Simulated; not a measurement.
Consider vertical energies of changing the electron count of C2H6ClFSi, SMILES FC(Cl)C[SiH3] (Python API).

Contents of `c2h6clfsi.xyz`:
```text
11

F    -0.26500   -0.04460    2.03350
C     0.64150   -0.37600    1.13230
Cl    1.39360   -1.84850    1.73420
C     0.07560   -0.63120   -0.21930
Si   -0.65840    0.88510   -1.05100
H     1.40460    0.43000    1.09480
H     0.75790   -1.09730   -0.89020
H    -0.78610   -1.33520   -0.10220
H    -1.73770    1.52490   -0.18460
H     0.44330    1.87580   -1.16980
H    -1.20390    0.56010   -2.35700
```

The script, `c2h6clfsi.py`:
```python
import dft as az

SETTINGS = {
    'basis': 'def2-SVPD',
    'xc': 'PBE0',
}


def total_energy(molecule, charge=0, unpaired=0):
    calc = (
        molecule.calculation()
        .basis(gaussian=SETTINGS['basis'])
        .functional(SETTINGS['xc'])
    )
    if charge:
        calc = calc.charge(charge)
    if unpaired:
        calc = calc.spin('collinear', total=unpaired)
    report = calc.run().report
    if report['published_state_doubts']:
        print('  doubts:', report['published_state_doubts'])
    return report['free_energy_ev']


def main() -> None:
    geometry = az.Crystal.molecule_from_extxyz('c2h6clfsi.xyz')

    parent = total_energy(geometry, 0, 0)
    cation = total_energy(geometry, 1, 1)
    print(f'E(N)   = {parent:.5f} eV')
    print(f'E(N-1) = {cation:.5f} eV  (1 unpaired)')
    print(f'vertical ionisation energy {cation - parent:.3f} eV')
    anion = total_energy(geometry, -1, 1)
    print(f'E(N+1) = {anion:.5f} eV  (1 unpaired)')
    print(f'vertical electron affinity {parent - anion:.3f} eV' + ('' if anion < parent else ' (unbound in this basis)'))
    print(f'fundamental gap IP - EA = {cation + anion - 2 * parent:.3f} eV')


if __name__ == '__main__':
    main()
```

What does it cost to change the electron count at this fixed geometry?

At this unrelaxed geometry removing an electron costs 10.77 eV and an added one is unbound in this basis (by 1.39 eV).

What the script printed:

```console
$ python c2h6clfsi.py
E(N)   = -25266.57547 eV
E(N-1) = -25255.81037 eV  (1 unpaired)
vertical ionisation energy 10.765 eV
E(N+1) = -25265.18758 eV  (1 unpaired)
vertical electron affinity -1.388 eV (unbound in this basis)
fundamental gap IP - EA = 12.153 eV
```

Total energies depend on the basis set; only differences at equal settings carry meaning. The geometry is a force-field or estimated start, not a minimum of this method, and the basis set is short of its limit. All parts are taken at fixed geometry, without zero-point energy. At an unrelaxed start these energies can be a whole eV from those at the minimum, and a small affinity can change sign. A negative electron affinity means that the anion is unbound here; its size hangs on the basis and tends to about zero as the basis grows, and so does its part in any gap built on it. Finished in 91 s on 1 thread of AMD EPYC 7R43 64-Core Processor (Zen 3) (shared host), peak memory 0.7 GiB.

(Lines on the test bed's own set-up are left out of the output.)
